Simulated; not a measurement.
**2x3x3 LiCl rock-salt block (Li₉Cl₉): inputs that go wrong**

2 inputs were typed for 2x3x3 LiCl rock-salt block (Li₉Cl₉). Each is run as it stands; the log then has to tell whether the result can be used.

Method: the settings change from run to run; program: unnamed code, Gaussian basis.

### Step 1. The geometry

The geometry comes from an earlier relaxation with PBE-D4/def2-SVP; it is a stationary point, not always the lowest conformer.

18 atoms, charge 0, spin multiplicity 1.

Atoms are counted from 1 here; the program's logs count them from 0.

Bond lengths: Li1–Cl2 2.306 Å, Li1–Cl4 2.306 Å, Li1–Cl10 2.258 Å, Cl2–Li3 2.306 Å, Cl2–Li5 2.552 Å, Cl2–Li11 2.563 Å, Li3–Cl6 2.306 Å, Li3–Cl12 2.258 Å, Cl4–Li5 2.552 Å, Cl4–Li7 2.306 Å, Cl4–Li13 2.563 Å, Li5–Cl6 2.552 Å, Li5–Cl8 2.552 Å, Li5–Cl14 2.499 Å, Cl6–Li9 2.306 Å, Cl6–Li15 2.563 Å, Li7–Cl8 2.306 Å, Li7–Cl16 2.258 Å and more. Angles: Cl2–Li1–Cl4 102.8°, Cl2–Li1–Cl10 107.1°, Cl4–Li1–Cl10 107.1°, Li1–Cl2–Li3 148.7°, Li1–Cl2–Li5 81.1°, Li1–Cl2–Li11 76.2°, Li3–Cl2–Li5 81.1°, Li3–Cl2–Li11 76.2°, Li5–Cl2–Li11 83.0°, Cl2–Li3–Cl6 102.8°, Cl2–Li3–Cl12 107.1°, Cl6–Li3–Cl12 107.1°, Li1–Cl4–Li5 81.1°, Li1–Cl4–Li7 148.7°, Li1–Cl4–Li13 76.2°, Li5–Cl4–Li7 81.1°, Li5–Cl4–Li13 83.0°, Li7–Cl4–Li13 76.2° and more.

### Step 2. Attempt 1

in.yaml

```yaml
crystal:
  periodic: [false, false, false]
  atoms:
    - {symbol: Li, position_ang: [-0.926529, -2.218763, -2.221909]}
    - {symbol: Cl, position_ang: [-1.456093, -2.547756, -0.001988]}
    - {symbol: Li, position_ang: [-0.928619, -2.221059, 2.218778]}
    - {symbol: Cl, position_ang: [-1.453822, 0.001977, -2.549025]}
    - {symbol: Li, position_ang: [-1.323172, 0.000601, -0.000628]}
    - {symbol: Cl, position_ang: [-1.456160, -0.000627, 2.547672]}
    - {symbol: Li, position_ang: [-0.924539, 2.221908, -2.219603]}
    - {symbol: Cl, position_ang: [-1.453761, 2.549091, 0.000671]}
    - {symbol: Li, position_ang: [-0.926549, 2.219649, 2.221089]}
    - {symbol: Cl, position_ang: [1.316953, -2.402743, -2.404036]}
    - {symbol: Li, position_ang: [1.100332, -2.367198, -0.000749]}
    - {symbol: Cl, position_ang: [1.314701, -2.405153, 2.402702]}
    - {symbol: Li, position_ang: [1.102513, 0.000668, -2.366206]}
    - {symbol: Cl, position_ang: [1.175832, -0.000546, 0.000507]}
    - {symbol: Li, position_ang: [1.100336, -0.001691, 2.367161]}
    - {symbol: Cl, position_ang: [1.319116, 2.403930, -2.401476]}
    - {symbol: Li, position_ang: [1.102503, 2.366175, 0.001774]}
    - {symbol: Cl, position_ang: [1.316939, 2.401527, 2.405256]}
basis:
  gaussian: {orbitals: "6-31G*", nuclear_model: gaussian}
hamiltonian: {xc: {name: B97M-V}}
smearing: {width: 0.1}
output: {forces: true}
```

On the command line:

```console
> dft run in.yaml --threads 4 --pin off --events-out ev --progress --plain --max-ram 9574MiB
```

Output:

```text
Error: YAML parse error: error: line 25 column 1: unknown field `smearing`, expected one of crystal, accuracy, basis, kpoints, hamiltonian, magnetization, projection, total_charge, correlation, batch, efield, external_charges, scf, relax, neb, saddle, md, ramp, phonons, dielectric, real_time, elastic, magnetic_configurations, gw, evaluate, workflow, output, checkpoint, execution
  --> <input>:25:1
   |
23 |   gaussian: {orbitals: "6-31G*", nuclear_model: gaussian}
24 | hamiltonian: {xc: {name: B97M-V}}
25 | smearing: {width: 0.1}
   | ^ unknown field `smearing`, expected one of crystal, accuracy, basis, kpoints, hamiltonian, magnetization, projection, total_charge, correlation, batch, efield, external_charges, scf, relax, neb, saddle, md, ramp, phonons, dielectric, real_time, elastic, magnetic_configurations, gw, evaluate, workflow, output, checkpoint, execution
26 | output: {forces: true}
   |
```

It took 0.05 s on 4 threads of Arm Neoverse V1, shared host.

What is wrong: The program refused the input. The input holds a key that doesn't belong there. To mend it, remove the key, or spell it as the input reference has it.

### Step 3. Attempt 2

in.yaml

```yaml
crystal:
  periodic: [false, false, false]
  atoms:
    - {symbol: Li, position_ang: [-0.926529, -2.218763, -2.221909]}
    - {symbol: Cl, position_ang: [-1.456093, -2.547756, -0.001988]}
    - {symbol: Li, position_ang: [-0.928619, -2.221059, 2.218778]}
    - {symbol: Cl, position_ang: [-1.453822, 0.001977, -2.549025]}
    - {symbol: Li, position_ang: [-1.323172, 0.000601, -0.000628]}
    - {symbol: Cl, position_ang: [-1.456160, -0.000627, 2.547672]}
    - {symbol: Li, position_ang: [-0.924539, 2.221908, -2.219603]}
    - {symbol: Cl, position_ang: [-1.453761, 2.549091, 0.000671]}
    - {symbol: Li, position_ang: [-0.926549, 2.219649, 2.221089]}
    - {symbol: Cl, position_ang: [1.316953, -2.402743, -2.404036]}
    - {symbol: Li, position_ang: [1.100332, -2.367198, -0.000749]}
    - {symbol: Cl, position_ang: [1.314701, -2.405153, 2.402702]}
    - {symbol: Li, position_ang: [1.102513, 0.000668, -2.366206]}
    - {symbol: Cl, position_ang: [1.175832, -0.000546, 0.000507]}
    - {symbol: Li, position_ang: [1.100336, -0.001691, 2.367161]}
    - {symbol: Cl, position_ang: [1.319116, 2.403930, -2.401476]}
    - {symbol: Li, position_ang: [1.102503, 2.366175, 0.001774]}
    - {symbol: Cl, position_ang: [1.316939, 2.401527, 2.405256]}
basis:
  gaussian: {orbitals: def2-TZVPPP, final_grid: {core_spheres: 8, valence_spheres: 7, degree: 23}}
total_charge: -1
magnetization: {spin_polarized: true, initial_magnetization: 1}
hamiltonian: {xc: {name: SPW92}}
```

Same command.

Output:

```text
Error: <dir> can't be read: No such file or directory (os error 2)
```

Wall time 0.05 s (4 threads of Arm Neoverse V1, shared host).

**Diagnosis.** Nothing was computed: the input was turned down at the start. The line that matters: «<dir> can't be read: No such file or directory (os error 2)» The basis set isn't in the library under that name. Remedy: choose a basis that the program's library holds for every element. The input also asks for charge -1 and multiplicity 2, not those of the species named; set them back first.

### Step 4. Summary

```
attempt              level    ended                                               cause    time
      1      B97M-V/6-31G*  refused     the input holds a key that doesn't belong there  0.05 s
      2  SPW92/def2-TZVPPP  refused  the basis set isn't in the library under that name  0.05 s
```

2 refused. A refusal costs next to no computing time.
